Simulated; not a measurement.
# AlNi4Ge: properties of a relaxed candidate, part 2 of 3

Aim: for this structure of AlNi4Ge, compute bands, density of states and charges, tighten the relaxation and compute its phonons.

DFT PBE, scalar-relativistic, plane waves, PAW.

### Step 5. A stricter relaxation, on the response runs' mesh and smearing

Input file input.yaml:

```yaml
crystal:
  lattice:
    - [4.180620362, 0.0, 0.0]
    - [0.0, 3.8354907164, 2.1979679273]
    - [0.0, -3.8354907164, 2.1979679273]
  atoms:
    - { symbol: Al, position: [0.0, 0.4442238896, 0.4442238896] }
    - { symbol: Ni, position: [0.0, 0.7639131387, 0.0958017071] }
    - { symbol: Ni, position: [0.0, 0.0958017071, 0.7639131387] }
    - { symbol: Ni, position: [0.5, 0.4046798972, 0.7389527746] }
    - { symbol: Ni, position: [0.5, 0.7389527746, 0.4046798972] }
    - { symbol: Ge, position: [0.5, 0.0526558109, 0.0526558109] }
basis:
  ecutwfc: 420
kpoints:
  mp_grid: { grid: [10, 10, 10] }
hamiltonian:
  xc: pbe
scf:
  occupations: { method: fermi_dirac, width: 0.15 }
output:
  forces: true
  stress: true
  eigenvalues: true
relax:
  adjacent_minimum: "off"
  f_tol: 0.001
  max_steps: 60
  cell: { stress_tol: 0.01 }
```

Run with:

```console
$ dft run input.yaml --threads 4 --pin off --max-ram 8192MiB --backend cpu --events-out ev --progress --plain --runs-dir out
```

The log of the run:

```text
Warning: RAYON_NUM_THREADS=4 ignored (pool sized by the plan → 4); use --threads N
band count auto-derived: 55 (N_el = 89.0; filled up to band 45; 54 by the electrons, moments and atoms)
Engine: dft, aarch64-unknown-linux-gnu
Pseudopotentials: kind: paw
Pseudopotential: Al, paw, valence charge 3, recommended cutoff 420 eV (normal), Al.paw
Pseudopotential: Ni, paw, valence charge 18, recommended cutoff 420 eV (normal), Ni.paw
Pseudopotential: Ge, paw, valence charge 14, recommended cutoff 420 eV (normal), Ge.paw
Functional definition: PBE
  parameter kappa = 0.804
  parameter beta = 0.06672455060314922
  exchange = pbe_x(kappa = kappa, mu = beta*pi^2/3)
  correlation = pbe_c(beta = beta)
Crystal: 6 atoms, lattice volume = 70.488 Å³
Basis set: ecut = 420 eV, 1387 PW (Γ), exchange–correlation on 60×60×60 points (8 copies of the dense FFT grid, shifted against one another)
Bands: 55, of which v1, the nominal top of the filled ones, is band 45 counted from 1 (44 counted from 0)
Symmetry: 4 space group operations
Space group: Amm2 (ITA 38), of the structure as read, at distance tolerance 4.1e-5 Å
k-points: 186 of 1000 (time reversal used)
Non-local potential: Al, projectors of the file, l = 0: 2, l = 1: 2, l = 2: 1
Non-local potential: Ni, projectors of the file, l = 0: 3, l = 1: 2, l = 2: 3, l = 3: 1
Non-local potential: Ge, projectors of the file, l = 0: 2, l = 1: 2, l = 2: 3, l = 3: 1
PAW form: soft (Blöchl's): semilocal exchange-correlation on the pseudo side does not see the compensation charge
PAW one-centre angular grid: Al, 110 points (default); XC on 64 Gauss nodes
PAW one-centre angular grid: Ni, 590 points (default); XC on 64 Gauss nodes
PAW one-centre angular grid: Ge, 590 points (default); XC on 64 Gauss nodes
Initial density: superposition of atomic densities (neutral atoms: chi_scale 0, normalization atom), corrected by the library's trained network
Initial wavefunctions: pseudopotential atomic-orbital guess
Functional: x = pbe(κ = 0.804, μ = 0.2195149727645171), c = pbe(β = 0.06672455060314922)
SCF iter   1: F=—  HF=-28193.512229 eV  |F-HF|=—  |Δ(HF+E_count)|=         —  Δρ=5.10e-3  dr2=1.16e-2  ethr=1.77e-3  ⟨swp⟩=5.5  Hψ=35888  notcnv=0  defer=66
preconditioner: auto → Kerker (q_TF=auto, 2.836 Å⁻¹)  [metal: Δε(μ)=0.007 eV  Ē_g=11.776 eV  σ=0.150 eV  W_gap=0.01  n_scr=20 (ndim 8)  ℏωp=33.4 eV  f_vac=0.000  D(μ)=4.31/eV (n_scr^D=46)]
SCF iter   2: F=—  HF=-28193.511456 eV  |F-HF|=—  |Δ(HF+E_count)|=   7.73e-4  Δρ=2.50e-3  dr2=3.45e-3  ethr=1.30e-5  ⟨swp⟩=2.0  Hψ=16525  notcnv=0  defer=67
SCF iter   3: F=—  HF=-28193.511278 eV  |F-HF|=—  |Δ(HF+E_count)|=   1.79e-4  Δρ=4.63e-4  dr2=2.60e-4  ethr=3.88e-6  ⟨swp⟩=1.0  Hψ=9931  notcnv=0  defer=67
SCF iter   4: F=—  HF=-28193.511251 eV  |F-HF|=—  |Δ(HF+E_count)|=   2.64e-5  Δρ=1.56e-4  dr2=2.18e-5  ethr=2.92e-7  ⟨swp⟩=2.4  Hψ=14219  notcnv=0  defer=67
SCF iter   5: F=—  HF=-28193.511282 eV  |F-HF|=—  |Δ(HF+E_count)|=   3.06e-5  Δρ=9.73e-5  dr2=5.74e-6  ethr=2.45e-8  ⟨swp⟩=2.0  Hψ=14494  notcnv=0  defer=67
SCF iter   6: F=—  HF=-28193.511281 eV  |F-HF|=—  |Δ(HF+E_count)|=   1.09e-6  Δρ=3.50e-5  dr2=6.28e-7  ethr=6.44e-9  ⟨swp⟩=2.0  Hψ=13732  notcnv=0  defer=67
SCF iter   7: F=-28193.511281 eV  HF=-28193.511281 eV  |F-HF|=4.49e-8  |Δ(HF+E_count)|=   7.24e-8  Δρ=8.94e-6  dr2=4.74e-8  ethr=1.12e-10  ⟨swp⟩=8.2  Hψ=46587  notcnv=0
SCF 1 converged in 7 iterations: F = -28193.511281 eV  dr2 = 4.74e-8
relax step   1: F+E_penalty+E_count = -28193.51128066 eV  Δ(F+E_penalty+E_count) = +0.000e0 eV  max|allowed force component| = 2.095e-2 eV/Å  Δτ_max = 0.0000 Å  P = +0.595 GPa  Ω = 70.488 Å³  (7 SCF iters, dr2 threshold 1.00e-7 eV, accepted)
Crystal: 6 atoms, lattice volume = 70.632 Å³
Initial density: handed on by an earlier stage of this run
Initial wavefunctions: those handed on with the density
iter 1 solved again at ethr=2.77e-8 eV; its pass at ethr=3.10e-3 eV (dr2=2.46e-5 eV) is discarded
SCF iter   1: F=—  HF=-28193.511601 eV  |F-HF|=—  |Δ(HF+E_count)|=         —  Δρ=1.74e-4  dr2=2.20e-5  ethr=2.77e-8  ⟨swp⟩=2.0  Hψ=40096  notcnv=0
preconditioner: auto → Kerker (q_TF=auto, 2.835 Å⁻¹)  [metal: Δε(μ)=0.005 eV  Ē_g=11.762 eV  σ=0.150 eV  W_gap=0.01  n_scr=20 (ndim 8)  ℏωp=33.4 eV  f_vac=0.000  D(μ)=4.29/eV (n_scr^D=46)]
SCF iter   2: F=—  HF=-28193.511641 eV  |F-HF|=—  |Δ(HF+E_count)|=   3.94e-5  Δρ=8.50e-5  dr2=8.09e-6  ethr=2.47e-8  ⟨swp⟩=1.0  Hψ=10230  notcnv=0
SCF iter   3: F=—  HF=-28193.511638 eV  |F-HF|=—  |Δ(HF+E_count)|=   2.65e-6  Δρ=2.51e-5  dr2=9.41e-7  ethr=9.09e-9  ⟨swp⟩=2.4  Hψ=13352  notcnv=0
iter 4 did not close the SCF: its close was put off for the readings that it lacked (scf_convergence_deferred on its scf_iter line)
SCF iter   4: F=-28193.511638 eV  HF=-28193.511638 eV  |F-HF|=1.14e-7  |Δ(HF+E_count)|=   2.83e-7  Δρ=1.16e-5  dr2=9.72e-8  ethr=1.06e-9  ⟨swp⟩=2.0  Hψ=15175  notcnv=0
iter 5 did not close the SCF: its close was put off for the readings that it lacked (scf_convergence_deferred on its scf_iter line)
SCF iter   5: F=-28193.511638 eV  HF=-28193.511638 eV  |F-HF|=1.34e-8  |Δ(HF+E_count)|=   3.31e-8  Δρ=3.18e-6  dr2=8.81e-9  ethr=1.09e-10  ⟨swp⟩=2.0  Hψ=11263  notcnv=0
SCF iter   6: F=-28193.511638 eV  HF=-28193.511638 eV  |F-HF|=2.62e-10  |Δ(HF+E_count)|=   3.32e-9  Δρ=1.47e-6  dr2=1.05e-9  ethr=9.90e-12  ⟨swp⟩=2.0  Hψ=27658  notcnv=0
SCF 2 converged in 6 iterations: F = -28193.511638 eV  dr2 = 1.05e-9
relax step   2: F+E_penalty+E_count = -28193.51163772 eV  Δ(F+E_penalty+E_count) = -3.571e-4 eV  max|allowed force component| = 1.478e-2 eV/Å  Δτ_max = 0.0004 Å  P = +0.244 GPa  Ω = 70.632 Å³  energy of the carried Pulay correction = -5.423e-5 eV  (6 SCF iters, dr2 threshold 6.00e-7 eV, accepted)
Crystal: 6 atoms, lattice volume = 70.737 Å³
iter 1 solved again at ethr=3.16e-8 eV; its pass at ethr=3.10e-3 eV (dr2=2.81e-5 eV) is discarded
SCF iter   1: F=—  HF=-28193.511686 eV  |F-HF|=—  |Δ(HF+E_count)|=         —  Δρ=1.69e-4  dr2=2.59e-5  ethr=3.16e-8  ⟨swp⟩=2.0  Hψ=40108  notcnv=0
preconditioner: auto → Kerker (q_TF=auto, 2.835 Å⁻¹)  [metal: Δε(μ)=0.007 eV  Ē_g=11.751 eV  σ=0.150 eV  W_gap=0.01  n_scr=20 (ndim 8)  ℏωp=33.3 eV  f_vac=0.000  D(μ)=4.30/eV (n_scr^D=46)]
SCF iter   2: F=—  HF=-28193.511723 eV  |F-HF|=—  |Δ(HF+E_count)|=   3.70e-5  Δρ=9.55e-5  dr2=1.09e-5  ethr=2.91e-8  ⟨swp⟩=1.0  Hψ=10230  notcnv=0
SCF iter   3: F=—  HF=-28193.511719 eV  |F-HF|=—  |Δ(HF+E_count)|=   3.70e-6  Δρ=2.20e-5  dr2=5.69e-7  ethr=1.22e-8  ⟨swp⟩=2.0  Hψ=13752  notcnv=0
iter 4 did not close the SCF: its close was put off for the readings that it lacked (scf_convergence_deferred on its scf_iter line)
SCF iter   4: F=-28193.511719 eV  HF=-28193.511719 eV  |F-HF|=8.06e-8  |Δ(HF+E_count)|=   1.80e-7  Δρ=1.15e-5  dr2=7.93e-8  ethr=6.39e-10  ⟨swp⟩=2.0  Hψ=15605  notcnv=0
iter 5 did not close the SCF: its close was put off for the readings that it lacked (scf_convergence_deferred on its scf_iter line)
SCF iter   5: F=-28193.511719 eV  HF=-28193.511719 eV  |F-HF|=6.83e-9  |Δ(HF+E_count)|=   2.38e-8  Δρ=2.69e-6  dr2=5.90e-9  ethr=8.91e-11  ⟨swp⟩=2.5  Hψ=13750  notcnv=0
SCF iter   6: F=-28193.511719 eV  HF=-28193.511719 eV  |F-HF|=6.26e-10  |Δ(HF+E_count)|=   1.70e-9  Δρ=1.51e-6  dr2=1.09e-9  ethr=6.63e-12  ⟨swp⟩=1.9  Hψ=30032  notcnv=0
SCF 3 converged in 6 iterations: F = -28193.511719 eV  dr2 = 1.09e-9
relax step   3: F+E_penalty+E_count = -28193.51171886 eV  Δ(F+E_penalty+E_count) = -8.114e-5 eV  max|allowed force component| = 3.720e-3 eV/Å  Δτ_max = 0.0011 Å  P = -0.012 GPa  Ω = 70.737 Å³  energy of the carried Pulay correction = -9.392e-5 eV  (6 SCF iters, dr2 threshold 2.23e-7 eV, accepted)
Crystal: 6 atoms, lattice volume = 70.741 Å³
iter 1 solved again at ethr=4.99e-9 eV; its pass at ethr=3.10e-3 eV (dr2=4.44e-6 eV) is discarded
SCF iter   1: F=—  HF=-28193.511689 eV  |F-HF|=—  |Δ(HF+E_count)|=         —  Δρ=7.26e-5  dr2=4.28e-6  ethr=4.99e-9  ⟨swp⟩=2.0  Hψ=40084  notcnv=0
preconditioner: auto → Kerker (q_TF=auto, 2.835 Å⁻¹)  [metal: Δε(μ)=0.008 eV  Ē_g=11.750 eV  σ=0.150 eV  W_gap=0.01  n_scr=20 (ndim 8)  ℏωp=33.3 eV  f_vac=0.000  D(μ)=4.30/eV (n_scr^D=46)]
SCF iter   2: F=—  HF=-28193.511730 eV  |F-HF|=—  |Δ(HF+E_count)|=   4.08e-5  Δρ=4.09e-5  dr2=1.79e-6  ethr=4.81e-9  ⟨swp⟩=1.0  Hψ=10235  notcnv=0
SCF iter   3: F=—  HF=-28193.511729 eV  |F-HF|=—  |Δ(HF+E_count)|=   5.89e-7  Δρ=7.22e-6  dr2=5.88e-8  ethr=2.01e-9  ⟨swp⟩=2.0  Hψ=14238  notcnv=0
iter 4 did not close the SCF: its close was put off for the readings that it lacked (scf_convergence_deferred on its scf_iter line)
SCF iter   4: F=-28193.511729 eV  HF=-28193.511729 eV  |F-HF|=3.49e-9  |Δ(HF+E_count)|=   1.74e-8  Δρ=2.62e-6  dr2=3.65e-9  ethr=6.61e-11  ⟨swp⟩=2.0  Hψ=15092  notcnv=0
iter 5 did not close the SCF: its close was put off for the readings that it lacked (scf_convergence_deferred on its scf_iter line)
SCF iter   5: F=-28193.511729 eV  HF=-28193.511729 eV  |F-HF|=6.77e-10  |Δ(HF+E_count)|=  6.40e-10  Δρ=9.19e-7  dr2=4.40e-10  ethr=4.10e-12  ⟨swp⟩=2.6  Hψ=18244  notcnv=0
SCF iter   6: F=-28193.511729 eV  HF=-28193.511729 eV  |F-HF|=6.18e-11  |Δ(HF+E_count)|=  2.18e-10  Δρ=3.87e-7  dr2=8.79e-11  ethr=1.00e-12  ⟨swp⟩=2.0  Hψ=30752  notcnv=0
SCF 4 converged in 6 iterations: F = -28193.511729 eV  dr2 = 8.79e-11
relax step   4: F+E_penalty+E_count = -28193.51172891 eV  Δ(F+E_penalty+E_count) = -1.005e-5 eV  max|allowed force component| = 1.855e-3 eV/Å  Δτ_max = 0.0005 Å  P = -0.021 GPa  Ω = 70.741 Å³  energy of the carried Pulay correction = -9.541e-5 eV  (6 SCF iters, dr2 threshold 8.96e-9 eV, accepted)
Crystal: 6 atoms, lattice volume = 70.734 Å³
iter 1 solved again at ethr=2.48e-8 eV; its pass at ethr=3.10e-3 eV (dr2=2.21e-5 eV) is discarded
SCF iter   1: F=—  HF=-28193.511711 eV  |F-HF|=—  |Δ(HF+E_count)|=         —  Δρ=1.85e-4  dr2=2.08e-5  ethr=2.48e-8  ⟨swp⟩=2.1  Hψ=40139  notcnv=0
preconditioner: auto → Kerker (q_TF=auto, 2.835 Å⁻¹)  [metal: Δε(μ)=0.009 eV  Ē_g=11.751 eV  σ=0.150 eV  W_gap=0.02  n_scr=20 (ndim 8)  ℏωp=33.3 eV  f_vac=0.000  D(μ)=4.30/eV (n_scr^D=46)]
SCF iter   2: F=—  HF=-28193.511749 eV  |F-HF|=—  |Δ(HF+E_count)|=   3.79e-5  Δρ=9.82e-5  dr2=8.57e-6  ethr=2.34e-8  ⟨swp⟩=1.0  Hψ=10230  notcnv=0
SCF iter   3: F=—  HF=-28193.511746 eV  |F-HF|=—  |Δ(HF+E_count)|=   2.92e-6  Δρ=1.93e-5  dr2=4.07e-7  ethr=9.63e-9  ⟨swp⟩=2.0  Hψ=14106  notcnv=0
SCF iter   4: F=—  HF=-28193.511742 eV  |F-HF|=—  |Δ(HF+E_count)|=   3.64e-6  Δρ=1.18e-5  dr2=7.75e-8  ethr=4.58e-10  ⟨swp⟩=2.0  Hψ=14489  notcnv=0
iter 5 did not close the SCF: its close was put off for the readings that it lacked (scf_convergence_deferred on its scf_iter line)
SCF iter   5: F=-28193.511742 eV  HF=-28193.511742 eV  |F-HF|=1.06e-9  |Δ(HF+E_count)|=   1.56e-8  Δρ=2.17e-6  dr2=2.52e-9  ethr=8.70e-11  ⟨swp⟩=2.6  Hψ=19559  notcnv=0
SCF iter   6: F=-28193.511742 eV  HF=-28193.511742 eV  |F-HF|=4.84e-10  |Δ(HF+E_count)|=  2.55e-11  Δρ=8.40e-7  dr2=4.03e-10  ethr=2.83e-12  ⟨swp⟩=2.2  Hψ=37447  notcnv=0
SCF 5 converged in 6 iterations: F = -28193.511742 eV  dr2 = 4.03e-10
relax step   5: F+E_penalty+E_count = -28193.51174226 eV  Δ(F+E_penalty+E_count) = -1.335e-5 eV  max|allowed force component| = 9.345e-4 eV/Å  Δτ_max = 0.0013 Å  P = -0.000 GPa  Ω = 70.734 Å³  energy of the carried Pulay correction = -9.292e-5 eV  (6 SCF iters, dr2 threshold 6.19e-9 eV, accepted)
Initial wavefunctions: pseudopotential atomic-orbital guess (no wavefunctions were taken with the density)
iter 1 solved again at ethr=1.23e-7 eV; its pass at ethr=3.10e-3 eV (dr2=1.10e-4 eV) is discarded
SCF iter   1: F=—  HF=-28193.511723 eV  |F-HF|=—  |Δ(HF+E_count)|=         —  Δρ=2.16e-4  dr2=6.87e-7  ethr=1.23e-7  ⟨swp⟩=3.0  Hψ=61928  notcnv=0
preconditioner: auto → Kerker (q_TF=auto, 2.835 Å⁻¹)  [metal: Δε(μ)=0.009 eV  Ē_g=11.750 eV  σ=0.150 eV  W_gap=0.02  n_scr=20 (ndim 8)  ℏωp=33.3 eV  f_vac=0.000  D(μ)=4.30/eV (n_scr^D=46)]
SCF iter   2: F=—  HF=-28193.511815 eV  |F-HF|=—  |Δ(HF+E_count)|=   9.19e-5  Δρ=1.10e-4  dr2=1.81e-7  ethr=7.72e-10  ⟨swp⟩=2.0  Hψ=14247  notcnv=0
SCF iter   3: F=—  HF=-28193.511834 eV  |F-HF|=—  |Δ(HF+E_count)|=   1.88e-5  Δρ=1.03e-6  dr2=8.44e-11  ethr=2.03e-10  ⟨swp⟩=1.0  Hψ=10230  notcnv=0
SCF iter   4: F=—  HF=-28193.511834 eV  |F-HF|=—  |Δ(HF+E_count)|=   1.07e-9  Δρ=3.58e-7  dr2=4.05e-11  ethr=1.00e-12  ⟨swp⟩=2.0  Hψ=15817  notcnv=0
SCF iter   5: F=—  HF=-28193.511834 eV  |F-HF|=—  |Δ(HF+E_count)|=  2.18e-11  Δρ=2.18e-7  dr2=1.98e-11  ethr=1.00e-12  ⟨swp⟩=1.8  Hψ=10742  notcnv=0
SCF iter   6: F=—  HF=-28193.511834 eV  |F-HF|=—  |Δ(HF+E_count)|=  7.28e-12  Δρ=8.92e-8  dr2=2.56e-12  ethr=1.00e-12  ⟨swp⟩=1.0  Hψ=10230  notcnv=0
iter 7 did not close the SCF: its close was put off for the readings that it lacked (scf_convergence_deferred on its scf_iter line)
SCF iter   7: F=-28193.511834 eV  HF=-28193.511834 eV  |F-HF|=2.18e-11  |Δ(HF+E_count)|=  3.64e-12  Δρ=3.30e-8  dr2=5.35e-13  ethr=1.00e-12  ⟨swp⟩=1.0  Hψ=10230  notcnv=0
iter 8 did not close the SCF: its close was put off for the readings that it lacked (scf_convergence_deferred on its scf_iter line)
SCF iter   8: F=-28193.511834 eV  HF=-28193.511834 eV  |F-HF|=1.46e-11  |Δ(HF+E_count)|=  3.64e-12  Δρ=1.42e-8  dr2=1.34e-13  ethr=1.00e-12  ⟨swp⟩=1.0  Hψ=10230  notcnv=0
iter 9 did not close the SCF: its close was put off for the readings that it lacked (scf_convergence_deferred on its scf_iter line)
SCF iter   9: F=-28193.511834 eV  HF=-28193.511834 eV  |F-HF|=3.64e-12  |Δ(HF+E_count)|=  3.64e-12  Δρ=4.18e-9  dr2=1.45e-14  ethr=1.00e-12  ⟨swp⟩=1.0  Hψ=10230  notcnv=0
iter 10 did not close the SCF: its close was put off for the readings that it lacked (scf_convergence_deferred on its scf_iter line)
SCF iter  10: F=-28193.511834 eV  HF=-28193.511834 eV  |F-HF|=3.64e-12  |Δ(HF+E_count)|=  3.64e-12  Δρ=1.03e-9  dr2=4.90e-16  ethr=1.00e-12  ⟨swp⟩=1.0  Hψ=10230  notcnv=0
SCF iter  11: F=-28193.511834 eV  HF=-28193.511834 eV  |F-HF|=3.64e-12  |Δ(HF+E_count)|=    0.00e0  Δρ=3.64e-10  dr2=6.71e-17  ethr=1.00e-12  ⟨swp⟩=2.0  Hψ=28913  notcnv=0
SCF 6 converged in 11 iterations: F = -28193.511834 eV  dr2 = 6.71e-17
relax step   6: F+E_penalty+E_count = -28193.51183386 eV  Δ(F+E_penalty+E_count) = -9.160e-5 eV  max|allowed force component| = 9.340e-4 eV/Å  Δτ_max = 0.0000 Å  P = -0.001 GPa  Ω = 70.734 Å³  stress off target by 8.83e-3 GPa  SCF on the basis re-selected at this cell (its energy is not comparable with the rows above)  (11 SCF iters)
basis re-selected at this cell: Δ(F+E_penalty+E_count) = -9.160e-5 eV, ΔP = -0.001 GPa vs the last step (what re-selecting the basis moved, of the pressure what is left beyond the Pulay correction that the steps carried, after the strain that the cell walked since its last selection, with what the two solves' SCF thresholds leave and, on support functions, any second-order correction that the steps lacked; it is no measure of the basis error at this ecutwfc). This SCF's stress stands 8.83e-3 GPa from its target on what of the cell is left free (relax.cell.stress_tol is 1.00e-2 GPa) and its largest allowed force component is 9.34e-4 eV/Å (relax.f_tol is 1.00e-3 eV/Å): within both
SCF converged after 11 iterations
Free energy (F): -28193.511834 eV
Harris-Foulkes:  -28193.511834 eV  (|F-HF|=3.64e-12)
Internal energy: -28193.173082 eV  (E = F + TS)
E sigma→0 (E₀):  -28193.342458 eV
Entropy (-TS):   -0.338752 eV (-56.459 meV/atom)
Fermi energy:    16.215034 eV
--- Per-component energies (eV) ---
  E_band       = -1280.480280
  E_kinetic    = 1275.592115
  E_local      = -17772.958611  (includes V_loc(G=0)·N_el)
  E_nonlocal   = 2984.511472
  E_hartree    = 7605.509446
  E_xc         = -456.791432
  E_vxc        = -534.221541  (∫ρ·V_xc dr)
  E_paw        = -9020.718350  (= ΣΔE_a)
  E_vpaw       = -2444.424767  (= ΣTr[D̂ρ^β])
  E_aug_tail   = 0.002160  (compensation charges beyond the density's cutoff)
  E_ewald      = -12808.319883
  E_smearing   = -0.338752  (= −TS)
  E_closure    = -0.000000  (closes the sum)
  Σ components = -28193.511834   (vs F -28193.511834, Δ=0.00e0)
--- Forces (eV/Å), atoms counted from 1 ---
  atom   1  Al     0.00000000    -0.00000000     0.00093404
  atom   2  Ni    -0.00000000    -0.00052577     0.00035895
  atom   3  Ni     0.00000000     0.00052577     0.00035895
  atom   4  Ni    -0.00000000     0.00019429    -0.00036437
  atom   5  Ni     0.00000000    -0.00019429    -0.00036437
  atom   6  Ge    -0.00000000     0.00000000    -0.00092313
  max |Σ_I F_I| component: 5.65e-8 eV/Å
--- Stress (GPa, compression-positive) ---
       -0.000333       0.000000       0.000000
        0.000000      -0.008829       0.000000
        0.000000       0.000000       0.005666
  P = ⅓ Tr σ = -0.0012 GPa (-0.012 kbar)
--- Band table (eV; the first three rows and the last of 186) ---
  k-point 0: bands = ["-86.8244", "-86.8107", "-86.7870", "-86.7761", "-47.2931", "-47.2883", "-47.2454", "-47.2408", "-47.2295", "-47.2154", "-47.2070", "-47.1881", "-47.1803", "-47.1684", "-47.1645", "-47.1198", "-8.5122", "-8.5007", "-8.4874", "-8.4833", "-8.4815", "4.2931", "10.4332", "11.5982", "11.6677", "12.3408", "12.6003", "13.2036", "13.4618", "13.4696", "13.6046", "13.6262", "14.2021", "14.4055", "14.5032", "14.5442", "14.6302", "14.6493", "14.8951", "15.3661", "15.3772", "15.5049", "15.7199", "16.1886", "17.6139", "17.8881", "17.9009", "18.4558", "18.6700", "19.4623", "22.5633", "23.2197", "23.9434", "24.3808", "24.8073"]
  k-point 1: bands = ["-86.8241", "-86.8110", "-86.7867", "-86.7763", "-47.2922", "-47.2871", "-47.2463", "-47.2434", "-47.2286", "-47.2135", "-47.2071", "-47.1884", "-47.1826", "-47.1668", "-47.1644", "-47.1201", "-8.5120", "-8.5008", "-8.4876", "-8.4833", "-8.4815", "4.3841", "10.2975", "11.5197", "11.6865", "12.3386", "12.5532", "13.1987", "13.4063", "13.4486", "13.5715", "13.6244", "14.2660", "14.3894", "14.4833", "14.4899", "14.6205", "14.7201", "14.9634", "15.3613", "15.3683", "15.4990", "15.8242", "16.2122", "16.9800", "17.3535", "18.1561", "18.6937", "19.0981", "20.4500", "21.9217", "22.6149", "24.0253", "24.1696", "25.0533"]
  k-point 2: bands = ["-86.8232", "-86.8119", "-86.7861", "-86.7770", "-47.2894", "-47.2838", "-47.2493", "-47.2491", "-47.2262", "-47.2093", "-47.2077", "-47.1894", "-47.1872", "-47.1660", "-47.1624", "-47.1207", "-8.5115", "-8.5009", "-8.4880", "-8.4834", "-8.4814", "4.6488", "9.8083", "11.5267", "11.6955", "12.3258", "12.4500", "13.1445", "13.3591", "13.3774", "13.4653", "13.6503", "14.2225", "14.3959", "14.4495", "14.5027", "14.5970", "14.8315", "15.0540", "15.3146", "15.3904", "15.4827", "16.0277", "16.1365", "16.4295", "16.9330", "18.0737", "19.3515", "20.0724", "20.9340", "21.6341", "22.2132", "23.5664", "23.6826", "25.0140"]
  k-point 185: bands = ["-86.8191", "-86.8144", "-86.7842", "-86.7804", "-47.3049", "-47.2678", "-47.2476", "-47.2394", "-47.2255", "-47.2225", "-47.2117", "-47.1943", "-47.1685", "-47.1661", "-47.1603", "-47.1323", "-8.5090", "-8.5025", "-8.4864", "-8.4861", "-8.4808", "6.4792", "9.0459", "10.3133", "11.0436", "12.1347", "12.2505", "12.8411", "13.1727", "13.5910", "13.6361", "13.7573", "13.8505", "14.0391", "14.2632", "14.6910", "14.7029", "15.0670", "15.1565", "15.2190", "15.2487", "15.3741", "15.4329", "15.7035", "15.7751", "16.0045", "16.3663", "18.2590", "19.4363", "24.9943", "25.2634", "25.7983", "26.2765", "26.6124", "26.7468"]
--- Relaxed structure (5 steps of the walk, 5 accepted, 1 SCFs on fresh bases) ---
  F+E_penalty+E_count = -28193.51183386 eV   max|allowed force component| = 9.340e-4 eV/Å   (the final SCF, on the basis selected at the relaxed cell)
  cell:  # Å, volume = 70.7343 Å³
    - [4.188258433284486, -3.8982845929794434e-33, -1.9491422964897217e-33]
    - [-4.6012277973223155e-33, 3.834121042648305, 2.2024242794140116]
    - [2.5516983579265095e-33, -3.834121042648305, 2.2024242794140116]
  atoms:
    - { symbol: Al, position: [4.276423536147513e-50, 0.44358183139068025, 0.44358183139068025] }
    - { symbol: Ni, position: [4.276423536147513e-50, 0.7634123695874189, 0.09568177115925924] }
    - { symbol: Ni, position: [-4.276423536147513e-50, 0.09568177115925924, 0.7634123695874189] }
    - { symbol: Ni, position: [0.5, 0.40495594559770753, 0.739523500833808] }
    - { symbol: Ni, position: [0.5, 0.739523500833808, 0.40495594559770753] }
    - { symbol: Ge, position: [0.5, 0.05307179953112671, 0.05307179953112671] }
```

Wall time 1.8 min (4 threads of Arm Neoverse V2, shared host); peak memory 0.82 GiB.

Step by step:

```
step  E - E(step 1) (eV/cell)  largest force component (eV/Å)  pressure (GPa)  volume (Å³)
   1                   0.0000                          0.0210            0.60        70.49
   2                  -0.0004                          0.0148            0.24        70.63
   3                  -0.0004                          0.0037           -0.01        70.74
   4                  -0.0004                          0.0019           -0.02        70.74
   5                  -0.0005                          0.0009            0.00        70.73
   6                  -0.0006                          0.0009            0.00        70.73
```

Step 1 is the start. Step 6 repeats the geometry before it on a plane-wave basis chosen anew for that cell, so its energy need not be comparable with the rows above.

Lengths and angles in the start's conventional setting:

|  | before | after | change |
| --- | --- | --- | --- |
| a (Å) | 4.181 | 4.188 | +0.2 % |
| b (Å) | 7.671 | 7.668 | 0.0 % |
| c (Å) | 4.396 | 4.405 | +0.2 % |
| volume (Å³/atom) | 11.75 | 11.79 | +0.3 % |
| shortest distance (Å) | 2.472 | 2.476 | +0.2 % |
| space group (0.01 Å) | Amm2 | Amm2 | same |

The run keeps the 4 symmetry operations of the start, so it could not have lowered the symmetry.

[end of part 2 of 3]
